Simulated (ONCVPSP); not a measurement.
# Pseudopotential generation for fluorine: ONCV, LDA (Perdew-Wang 92)

Task: generate the file, and judge it by its errors in other configurations, its logarithmic derivatives, its ghosts and its cutoff.

The numbers are computed with ONCVPSP 4.0.1.1 (patched build) (LDA (Perdew-Wang 92), scalar-relativistic, spin-unpolarised reference atom).

### 1 Settings

The settings as typed:

```json
{
  "element": "fluorine (F, Z = 9)",
  "type": "optimised norm-conserving Vanderbilt (ONCV)",
  "frozen core": "[He]",
  "valence charge": "7",
  "reference configuration": "2s2 2p3 (charge +2)",
  "partial waves": "2s: rc 0.50 bohr, ncon 3, nbas 8, qcut 12.8 1/bohr, 1 projector; 2p: rc 1.00 bohr, ncon 4, nbas 7, qcut 17.1 1/bohr, 2 projectors, debl 2.3 Ha; d scattering state at 0.02 Ha: rc 1.05 bohr, ncon 4, nbas 8, qcut 9.8 1/bohr, 2 projectors, debl 0.6 Ha",
  "local potential": "polynomial inside 0.40 bohr (lpopt 5, dvloc0 0 Ha)",
  "core correction": "Teter function, fcfact 2.25, rcfact 1.45"
}
```

An earlier all-electron run gives the scale for the radii.

All-electron outer shells of the reference configuration (LDA (PZ), scalar-relativistic, ld1.x):

```json
{"shell": "1s", "level (eV)": "-705.77", "outermost node (bohr)": "–", "outermost maximum (bohr)": "0.12"}
{"shell": "2s", "level (eV)": "-67.61", "outermost node (bohr)": "0.24", "outermost maximum (bohr)": "0.73"}
{"shell": "2p", "level (eV)": "-49.11", "outermost node (bohr)": "–", "outermost maximum (bohr)": "0.65"}
```

### 2 The generation run

The input, F.dat:

```
# ATOM AND REFERENCE CONFIGURATION
# atsym  z   nc   nv     iexc    psfile
  F 9.00    1    2  -001012      upf
#
#   n    l    f
    1    0    2.00
    2    0    2.00
    2    1    3.00
#
# PSEUDOPOTENTIAL AND OPTIMIZATION
# lmax
    2
#
#   l,   rc,      ep,       ncon, nbas, qcut
    0    0.50    0.00    3    8   12.80
    1    1.00    0.00    4    7   17.10
    2    1.05    0.02    4    8    9.80
#
# LOCAL POTENTIAL
# lloc, lpopt,  rc(5),   dvloc0
    4    5    0.40    0.00
#
# VANDERBILT-KLEINMAN-BYLANDER PROJECTORs
# l, nproj, debl
    0    1    3.30
    1    2    2.30
    2    2    0.60
#
# MODEL CORE CHARGE
# icmod, fcfact, rcfact
    3    2.25    1.45
#
# LOG DERIVATIVE ANALYSIS
# epsh1, epsh2, depsh
   -4.00    5.00    0.02
#
# OUTPUT GRID
# rlmax, drl
    6.00    0.01
#
# TEST CONFIGURATIONS
# ncnf
    4
# nvcnf
#   n    l    f
    2
    2    0    2.00
    2    1    5.00
#
    2
    2    0    2.00
    2    1    4.00
#
    2
    2    0    2.00
    2    1    2.00
#
    2
    2    0    2.00
    2    1    1.00
#
```

Started as:

```sh
$ oncvpsp.x < F.dat > F.out
```

The output, F.out (without the consistency checks and plot data):

```text
ONCVPSP  (Optimized Norm-Conservinng Vanderbilt PSeudopotential)
scalar-relativistic version 4.0.1.1, modified

#   n    l    f        energy (Ha)
    1    0    2.00    -2.5936031E+01
    2    0    2.00    -2.4847637E+00
    2    1    3.00    -1.8051411E+00

Reference configufation results
  iterations    23
  all-electron total energy (Ha)   -9.70546157D+01

Begin loop to  construct optimized pseudo wave functions
and semi-local pseudopoentials for all angular momenta

Calculating optimized projector #   1

 for l=   0

    Fraction of norm inside rc  0.110143
    Optimizing pswf for qcut=  12.79 a_B^-1,  ecut=  81.81 Ha
    Residual kinetic energy error=  2.63D-03 Ha

    Energy error per electron        Cutoff
         Ha          eV             Ha
         0.01000     0.27211       39.13
         0.00100     0.02721      288.41
         0.00010     0.00272      815.48
         0.00001     0.00027     1702.20

   Wellstate for l =  1  n =  4
     eigenvalue =   0.4949
     asymptotic potential =   0.9949
     half-point radius =  3.8457

Calculating optimized projector #   1

 for l=   1

    Fraction of norm inside rc  0.660184
    Optimizing pswf for qcut=  17.08 a_B^-1,  ecut= 145.93 Ha
    Residual kinetic energy error=  6.91D-09 Ha

    Energy error per electron        Cutoff
         Ha          eV             Ha
         0.01000     0.27211       58.89
         0.00100     0.02721       78.19
         0.00010     0.00272       94.40
         0.00001     0.00027      107.97

Calculating optimized projector #   2

 for l=   1

    Fraction of norm inside rc  0.041148
    Optimizing pswf for qcut=  17.08 a_B^-1,  ecut= 145.93 Ha
    Residual kinetic energy error=  7.79D-10 Ha

    Energy error per electron        Cutoff
         Ha          eV             Ha
         0.01000     0.27211       42.83
         0.00100     0.02721       65.79
         0.00010     0.00272       85.59
         0.00001     0.00027      102.33

   Wellstate for l =  2  n =  3
     eigenvalue =   0.0200
     asymptotic potential =   0.5200
     half-point radius =  2.4758

   Wellstate for l =  2  n =  4
     eigenvalue =   0.6200
     asymptotic potential =   1.1200
     half-point radius =  3.8519

Calculating optimized projector #   1

 for l=   2

    Fraction of norm inside rc  0.033844
    Optimizing pswf for qcut=   9.80 a_B^-1,  ecut=  47.97 Ha
    Residual kinetic energy error=  7.31D-06 Ha

    Energy error per electron        Cutoff
         Ha          eV             Ha
         0.01000     0.27211       10.58
         0.00100     0.02721       22.84
         0.00010     0.00272       35.33
         0.00001     0.00027       46.27

Calculating optimized projector #   2

 for l=   2

    Fraction of norm inside rc  0.033747
    Optimizing pswf for qcut=   9.80 a_B^-1,  ecut=  47.97 Ha
    Residual kinetic energy error=  8.78D-06 Ha

    Energy error per electron        Cutoff
         Ha          eV             Ha
         0.01000     0.27211       11.73
         0.00100     0.02721       24.30
         0.00010     0.00272       37.01
         0.00001     0.00027       47.33

Construct Vanderbilt / Kleinmman-Bylander projectors

B matrix Hermiticity error, ll=   1
   1   2   -1.1306E-04

  Orthonormal projector coefficients -3.8925E+00 -3.1121E+00

B matrix Hermiticity error, ll=   2
   1   2    3.9427E-06

  Orthonormal projector coefficients -3.0367E+01 -2.1173E+01

Model core correction analysis
  based on d2Exc/dn_idn_j

d2excae - all-electron derivatives

   -6.885194D-02   -6.426284D-02
   -6.426423D-02   -6.723964D-02

d2excps - pseudofunction derivatives with no core correction

   -7.048887D-02   -6.969237D-02
   -6.969227D-02   -7.385458D-02

rms 2nd derivative error    5.132745E-03

rmatch, rhocmatch    0.3257   19.4279

Teter function model core charge with specified parameters

d2excps - pseudofunction derivatives with core correction

   -6.923922D-02   -6.761733D-02
   -6.761813D-02   -7.024623D-02

rms 2nd derivative error    2.814731E-03

Pseudoatom total energy  -21.974912

Diagnostic tests using Vanderbilt-Kleinman-Bylander pseudopotentials
  1 or more projectors used as specified by nproj input data

   l    rcore       rmatch      e in        delta e   norm test  slope test

   0   0.5010261   0.5162383  -2.4847637  -0.0002602   0.9999051   1.0002117

   1   1.0028271   1.0332751  -1.8051411  -0.0000207   1.0000677   1.0000935
   1   1.0028271   1.0332751   0.4948589  -0.0000133   1.0002070   1.0002070

   2   1.0519859   1.0839265   0.0200000   0.0000323   1.0000865   1.0000865
   2   1.0519859   1.0839265   0.6200000   0.0000398   1.0001055   1.0001055

 Testing for bound ghosts
   n   l    E NL Schr. Eq   E Basis Diag.   E Cutoff

   1   0       -2.485024       -1.928441   1032.64

   2   1       -1.805162       -1.799456    220.55

   3   2       -0.275825        0.210310    308.49

 Testing for highly-localized positive-energy ghosts
       l    <radius>/rc     E Basis Diag.   E Cutoff

       2        0.992296       12.581224    308.49  WARNING - GHOST(+)

Test configuration 0

   n   l     f        eae           eps        diff
   1   0  2.0000  -25.93603064
   2   0  2.0000   -2.48476370   -2.48502388   -2.60D-04
   2   1  3.0000   -1.80514109   -1.80516183   -2.07D-05

    Total energies and differences
      AE_ref= -9.70546157D+01  AE_tst= -9.70546157D+01  dif=  0.00D+00
      PS_ref= -2.19749121D+01  PS_tst= -2.19749121D+01  dif= -3.55D-15
      PSP excitation error=  3.55D-15

Test configuration 1

   n   l     f        eae           eps        diff
   1   0  2.0000  -24.21580463
   2   0  2.0000   -1.08958287   -1.08957302    9.86D-06
   2   1  5.0000   -0.41509348   -0.41558504   -4.92D-04

    Total energies and differences
      AE_ref= -9.70546157D+01  AE_tst= -9.91888721D+01  dif= -2.13D+00
      PS_ref= -2.19749121D+01  PS_tst= -2.41105236D+01  dif= -2.14D+00
      PSP excitation error=  1.36D-03

Test configuration 2

   n   l     f        eae           eps        diff
   1   0  2.0000  -24.97733168
   2   0  2.0000   -1.73003278   -1.73047510   -4.42D-04
   2   1  4.0000   -1.04586209   -1.04666047   -7.98D-04

    Total energies and differences
      AE_ref= -9.70546157D+01  AE_tst= -9.84701333D+01  dif= -1.42D+00
      PS_ref= -2.19749121D+01  PS_tst= -2.33910479D+01  dif= -1.42D+00
      PSP excitation error=  6.18D-04

Test configuration 3

   n   l     f        eae           eps        diff
   1   0  2.0000  -27.07676834
   2   0  2.0000   -3.33555757   -3.33410427    1.45D-03
   2   1  2.0000   -2.67718527   -2.67384364    3.34D-03

    Total energies and differences
      AE_ref= -9.70546157D+01  AE_tst= -9.48224572D+01  dif=  2.23D+00
      PS_ref= -2.19749121D+01  PS_tst= -1.97440295D+01  dif=  2.23D+00
      PSP excitation error=  1.28D-03

Test configuration 4

   n   l     f        eae           eps        diff
   1   0  2.0000  -28.39003923
   2   0  2.0000   -4.27025863   -4.26415613    6.10D-03
   2   1  1.0000   -3.65082354   -3.63916166    1.17D-02

    Total energies and differences
      AE_ref= -9.70546157D+01  AE_tst= -9.16665516D+01  dif=  5.39D+00
      PS_ref= -2.19749121D+01  PS_tst= -1.65949779D+01  dif=  5.38D+00
      PSP excitation error=  8.13D-03
```

Run time: 4.4 s. Hardware: 1 thread of Neoverse-N1, shared host.

Partial waves on a coarse radial grid (AE all-electron, PS pseudo):

```csv
r (bohr),2p AE,2p PS
0.053,0.0564,0.0301
0.105,0.1769,0.1129
0.158,0.3236,0.2395
0.210,0.4678,0.3879
0.262,0.6000,0.5419
0.315,0.7163,0.6880
0.368,0.8119,0.8109
0.420,0.8857,0.9034
0.473,0.9415,0.9682
0.525,0.9791,1.0061
0.578,1.0022,1.0243
0.630,1.0117,1.0271
0.683,1.0103,1.0194
0.735,0.9999,1.0044
0.788,0.9818,0.9836
0.840,0.9583,0.9588
0.893,0.9297,0.9297
0.945,0.8981,0.8981
0.998,0.8635,0.8634
1.050,0.8278,0.8277
1.102,0.7910,0.7910
1.155,0.7530,0.7530
1.208,0.7150,0.7149
1.260,0.6780,0.6779
1.313,0.6408,0.6408
1.365,0.6052,0.6051
```

Densities times 4π (e/bohr³); a dash where the program caps the true core:

```csv
r (bohr),pseudo valence,true core,model core
0.053,3.674,–,41.99
0.158,10.17,–,30.56
0.262,17.09,56.32,16.01
0.368,19.9,9.686,5.603
0.473,18.56,1.734,1.2
0.578,15.35,0.3177,0.1166
0.683,11.6,0.05945,0.000974
0.788,8.389,0.01126,0.0009177
0.893,5.902,0.002154,0.0001068
0.998,4.071,0.0004171,3.091e-05
1.102,2.779,8.318e-05,1.795e-05
1.208,1.863,1.611e-05,1.064e-06
1.313,1.246,3.183e-06,3.383e-06
```

### 3 The configuration tests of the same run

Energies count from the reference configuration 2s2 2p3; the error is all-electron less pseudo.

| valence configuration | charge | ΔE all-electron (eV) | error AE − PS (meV) |
| --- | --- | --- | --- |
| 2s2 2p5 | 0 | -58.076 | +37 |
| 2s2 2p4 | +1 | -38.518 | +17 |
| 2s2 2p2 | +3 | 60.740 | +35 |
| 2s2 2p1 | +4 | 146.617 | +221 |

### 4 Scattering by logarithmic derivatives

Taken from the files of the generation run. The phase is arctan(r·R′/R) of the radial function R, unwrapped, with energies in Ha. A pole is an energy at which the radial function vanishes at the test radius. The pseudo phase is shifted by a multiple of π to meet the all-electron one at the reference energy. Levels narrower than the energy grid can be missing from the poles. The last column is the largest difference on the grid between −0.5 and +0.5 Ha.

| channel | radius (bohr) | reference (Ha) | poles AE | poles PS | window around the reference with phases within 0.05 rad (Ha) | largest difference near zero (rad) |
| --- | --- | --- | --- | --- | --- | --- |
| s | 0.51 | -2.48 | none | none | below 1.8 | 0.023 |
| p | 1.01 | -1.81 | 0.42 | 0.42 | the whole range | 0.000 |
| d | 1.06 | 0.02 | none | none | the whole range | 0.000 |

Phases (rad) along the scan:

| E (Ha) | s AE | s PS | p AE | p PS |
| --- | --- | --- | --- | --- |
| -3.98 | 0.287 | 0.281 | 0.478 | 0.478 |
| -3.50 | 0.223 | 0.220 | 0.174 | 0.174 |
| -3.02 | 0.156 | 0.155 | -0.227 | -0.227 |
| -2.54 | 0.087 | 0.086 | -0.631 | -0.631 |
| -2.06 | 0.015 | 0.015 | -0.943 | -0.943 |
| -1.58 | -0.057 | -0.060 | -1.157 | -1.157 |
| -1.10 | -0.130 | -0.136 | -1.304 | -1.304 |
| -0.62 | -0.203 | -0.213 | -1.411 | -1.411 |
| -0.14 | -0.275 | -0.291 | -1.493 | -1.493 |
| 0.34 | -0.345 | -0.368 | -1.561 | -1.561 |
| 0.82 | -0.414 | -0.445 | -1.620 | -1.620 |
| 1.30 | -0.479 | -0.519 | -1.676 | -1.676 |
| 1.78 | -0.542 | -0.591 | -1.730 | -1.730 |
| 2.26 | -0.601 | -0.660 | -1.787 | -1.787 |
| 2.74 | -0.657 | -0.726 | -1.849 | -1.849 |
| 3.22 | -0.710 | -0.789 | -1.923 | -1.923 |
| 3.70 | -0.760 | -0.848 | -2.014 | -2.014 |
| 4.18 | -0.806 | -0.904 | -2.133 | -2.133 |
| 4.66 | -0.849 | -0.957 | -2.299 | -2.300 |

### 5 Convergence and ghost test

From the same output: the cutoffs (Ha) at which the residual kinetic energy of the hardest occupied pseudo-wave falls to 1 and 0.1 mHa per electron are 288 Ha and 815 Ha.

The program's own ghost test: no bound ghost flagged; GHOST(+) flagged for d at 342.4 eV.

Cutoff (Ha) at which the first wave of each channel reaches a given error (Ha per electron):

```csv
error,s,p,d
1.0e-02,39.1,58.9,10.6
3.2e-03,54.5,68.9,16.4
1.0e-03,288.4,78.2,22.8
3.2e-04,566.3,86.6,29.4
1.0e-04,815.5,94.4,35.3
3.2e-05,1104.7,101.5,41.0
1.0e-05,1702.2,108.0,46.3
```

### 6 Results

```
                                                quantity                  value
  cutoffs for 1 and 0.1 mHa per electron, occupied waves      288 Ha and 815 Ha
                                            bound ghosts             none found
                                          GHOST(+) flags            d at 342 eV
                            largest test error (AE − PS)  +221 meV, for 2s2 2p1
largest phase difference near zero energy, channels read              0.023 rad
 rms error of d²Exc/dn², without and with the model core      5.13 and 2.81 mHa
```

In words: The worst unpolarised test, 2s2 2p1, is off by 221 meV on 146.6 eV; by total energies transferability rates as fair for so large an energy. It counts as very hard, with 288 Ha needed at the looser tolerance. The tighter tolerance needs 815 Ha, and converged work needs a cutoff nearer that. At the looser tolerance the 2s wave is the slowest; 2p needs 78 Ha. It is free of bound ghosts as far as tested. Near zero energy the phases of the channels with partial waves agree within 0.023 rad. The program also flags highly localised states, GHOST(+) (d).
